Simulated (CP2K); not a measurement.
# ZrH2Cl2 (SMILES [H][Zr]([H])([Cl])[Cl]): GFN0-xTB

Aim: the energy difference between two shapes of ZrH2Cl2 at GFN0-xTB, from 2 runs. 

The calculation is run with CP2K 2026.2.

5 further runs of the same task are left out: 1 that didn't finish, 4 set aside as unsound or not needed.

**1. The molecule**

ZrH2Cl2 has 5 atoms, charge 0, and is taken as a singlet. As SMILES, `[H][Zr]([H])([Cl])[Cl]`. Geometry: a GFN2-xTB relaxation, a rough one for these elements and not checked as a minimum.

Bond lengths: Zr1–Cl4 2.301 Å, Zr1–Cl5 2.300 Å, Zr1–H2 1.811 Å, Zr1–H3 1.812 Å. Angles: Cl4–Zr1–Cl5 98.0°, H2–Zr1–Cl4 108.3°, H2–Zr1–Cl5 108.4°, H3–Zr1–Cl4 108.4°, H3–Zr1–Cl5 108.4°, H2–Zr1–H3 122.5°.

**2. Energy and forces at GFN0-xTB**

mol.inp

```
&FORCE_EVAL
  METHOD Quickstep
  &DFT
    CHARGE 0
    MULTIPLICITY 1
    # Quickstep
    &QS
      METHOD XTB
      EPS_DEFAULT 1.0E-10
      &XTB
        GFN_TYPE 0
        CHECK_ATOMIC_CHARGES F
      &END
    &END
    &POISSON
      PERIODIC NONE
      POISSON_SOLVER ANALYTIC
    &END
    # SCF settings
    &SCF
      SCF_GUESS ATOMIC
      EPS_SCF 1.0E-06
      MAX_SCF 150
      ADDED_MOS 2
      &DIAGONALIZATION
        ALGORITHM STANDARD
      &END
      &MIXING
        METHOD DIRECT_P_MIXING
        ALPHA 0.4
      &END
      &SMEAR ON
        METHOD FERMI_DIRAC
        ELECTRONIC_TEMPERATURE [K] 300
      &END
    &END
    # extra output
    &PRINT
      &MOMENTS
        PERIODIC F
        REFERENCE COM
        MAX_MOMENT 1
      &END
      &MO ON
        ENERGIES T
        OCCUPATION_NUMBERS T
        NDIGITS 6
        &EACH
          QS_SCF 0
        &END
        ADD_LAST NUMERIC
      &END
      &HIRSHFELD OFF
      &END
    &END
  &END
  # structure
  &SUBSYS
    &CELL
      ABC [angstrom] 12.9 13.5 12.7
      PERIODIC NONE
    &END
    &COORD
      Zr     6.268210     6.751565     5.884850
      H      6.082860     6.734905     7.686360
      H      7.888010     6.772055     5.073320
      Cl     5.011990     8.486745     5.044180
      Cl     5.039740     5.013255     5.013640
    &END
  &END
  &PRINT
    &FORCES ON
    &END
  &END
&END
&GLOBAL
  PROJECT mol
  RUN_TYPE ENERGY_FORCE
  PRINT_LEVEL MEDIUM
&END
```

Command:

```console
$ OMP_NUM_THREADS=1 cp2k.psmp mol.inp > mol.out
```

What it wrote:

```text
CP2K| version string:                                       CP2K version 2026.2
[...]
 GLOBAL| Method name                                                        CP2K
[...]
 GLOBAL| Run type                                                   ENERGY_FORCE
[...]
                             - Atoms:                                          5
[...]
                             - Spherical basis functions:                     31
[...]
 Number of electrons:                                                         20
[...]
  Fermi energy:                                                -0.33261949746841
[...]
 TB_DIPOLE| Moment [Debye]          2.96803503      -0.00825562       2.04270349
 TB_DIPOLE| Derivative [a.u.]       0.00000000       0.00000000       0.00000000
[...]
 ENERGY| Total FORCE_EVAL ( QS ) energy [hartree]            -11.425034711005761
 FORCES| Atomic forces [hartree/bohr]
 FORCES|   Atom     x               y               z               |f|
 FORCES|      1  4.92982939E-03  1.71017852E-04  3.36831989E-03   5.97311006E-03
 FORCES|      2  4.93105418E-04  3.47307557E-05 -4.41696038E-03   4.44453577E-03
 FORCES|      3 -4.01222852E-03 -5.61002259E-05  2.03988797E-03   4.50136289E-03
 FORCES|      4 -6.76807309E-04  2.72411969E-03 -4.36683181E-04   2.84070210E-03
 FORCES|      5 -7.33898982E-04 -2.87376807E-03 -5.54564295E-04   3.01739825E-03
 FORCES| Sum     1.01915004E-17 -2.55871713E-17 -1.58293517E-17
 FORCES| Total atomic force                                       3.17669386E-17
[...]
```

Run time: 0.22 s. Hardware: 1 thread of Arm Neoverse V2, shared host.

**3. The distorted shape at the same level**

molecule.inp

```
&FORCE_EVAL
  METHOD QUICKSTEP
  &DFT
    &QS
      METHOD XTB
      EPS_DEFAULT 1.0E-10
      &XTB
        GFN_TYPE 0
        CHECK_ATOMIC_CHARGES F
      &END XTB
    &END QS
    # cluster boundary conditions
    &POISSON
      PERIODIC NONE
      POISSON_SOLVER ANALYTIC
    &END POISSON
    &SCF
      SCF_GUESS ATOMIC
      EPS_SCF 1.0E-06
      MAX_SCF 150
      ADDED_MOS 2
      &DIAGONALIZATION
        ALGORITHM STANDARD
      &END DIAGONALIZATION
      &MIXING
        METHOD DIRECT_P_MIXING
        ALPHA 0.4
      &END MIXING
      &SMEAR ON
        METHOD FERMI_DIRAC
        ELECTRONIC_TEMPERATURE [K] 300
      &END SMEAR
    &END SCF
    # extra output
    &PRINT
      &MOMENTS
        PERIODIC F
        REFERENCE COM
        MAX_MOMENT 1
      &END MOMENTS
      &MO ON
        ENERGIES T
        OCCUPATION_NUMBERS T
        NDIGITS 6
        &EACH
          QS_SCF 0
        &END EACH
        ADD_LAST NUMERIC
      &END MO
      &HIRSHFELD OFF
      &END HIRSHFELD
    &END PRINT
  &END DFT
  # structure
  &SUBSYS
    # box in angstrom
    &CELL
      ABC 12.8 13.6 12.9
      PERIODIC NONE
    &END CELL
    &COORD
      Zr     6.217382     6.621100     5.971832
      H      6.056580     6.558830     7.899919
      H      7.824178     6.578838     5.287432
      Cl     4.975823     8.588116     5.000081
      Cl     5.059494     5.011884     5.065282
    &END COORD
  &END SUBSYS
  &PRINT
    &FORCES ON
    &END FORCES
  &END PRINT
&END FORCE_EVAL

&GLOBAL
  PROJECT molecule
  RUN_TYPE ENERGY_FORCE
  PRINT_LEVEL MEDIUM
&END GLOBAL
```

Command:

```console
$ OMP_NUM_THREADS=1 cp2k.psmp molecule.inp > molecule.out
```

What it wrote:

```text
CP2K| version string:                                       CP2K version 2026.2
[...]
 GLOBAL| Method name                                                        CP2K
[...]
 GLOBAL| Run type                                                   ENERGY_FORCE
[...]
                             - Atoms:                                          5
[...]
                             - Spherical basis functions:                     31
[...]
 Number of electrons:                                                         20
[...]
  Fermi energy:                                                -0.33439845344815
[...]
 TB_DIPOLE| Moment [Debye]          3.11001148      -2.60997417       1.72467824
 TB_DIPOLE| Derivative [a.u.]       0.00000000       0.00000000       0.00000000
[...]
 ENERGY| Total FORCE_EVAL ( QS ) energy [hartree]            -11.416647550211373
 FORCES| Atomic forces [hartree/bohr]
 FORCES|   Atom     x               y               z               |f|
 FORCES|      1  5.94061653E-03  3.31175057E-02  1.99664367E-02   3.91244004E-02
 FORCES|      2  6.95148770E-04  2.57179611E-04 -1.18087778E-02   1.18320162E-02
 FORCES|      3  2.14742692E-03 -3.10284864E-04 -1.26757103E-03   2.51285801E-03
 FORCES|      4  6.87724471E-03 -1.01550303E-02  5.44381115E-03   1.34185027E-02
 FORCES|      5 -1.56604369E-02 -2.29093702E-02 -1.23338990E-02   3.03679699E-02
 FORCES| Sum     2.77555756E-17  2.77555756E-17  1.38777878E-17
 FORCES| Total atomic force                                       4.16333634E-17
[...]
```

It took 0.22 s on 1 thread of Arm Neoverse V2, shared host.

**4. Results**

Level: GFN0-xTB.

| quantity | value |
| --- | --- |
| first shape: total energy | -11.42503 Eh |
| first shape: dipole moment (from atomic charges alone) | 3.60 D |
| first shape: HOMO energy | -12.11 eV |
| first shape: LUMO energy | -8.15 eV |
| first shape: HOMO–LUMO gap | 3.95 eV |
| first shape: dispersion energy | -3.67 kJ/mol |
| first shape: largest force on an atom | 0.307 eV/Å |
| distorted shape: total energy | -11.41665 Eh |
| distorted shape: dipole moment (from atomic charges alone) | 4.41 D |
| distorted shape: HOMO energy | -12.14 eV |
| distorted shape: LUMO energy | -8.20 eV |
| distorted shape: HOMO–LUMO gap | 3.94 eV |
| distorted shape: dispersion energy | -3.60 kJ/mol |
| distorted shape: largest force on an atom | 2.012 eV/Å |
| energy change with the atoms displaced | 0.228 eV |

What this shows: With the atoms displaced the energy rises by 0.23 eV (22.0 kJ/mol). The first shape isn't relaxed at this level, so the change isn't measured from a minimum. The largest force (first shape) is 0.31 eV/Å: the shape isn't a stationary point for this species at this level. The dipole (first shape) comes from point charges on the atoms alone, without atomic dipoles, so it is partial. The dipole (distorted shape) comes from point charges on the atoms alone, without atomic dipoles, so it is partial.
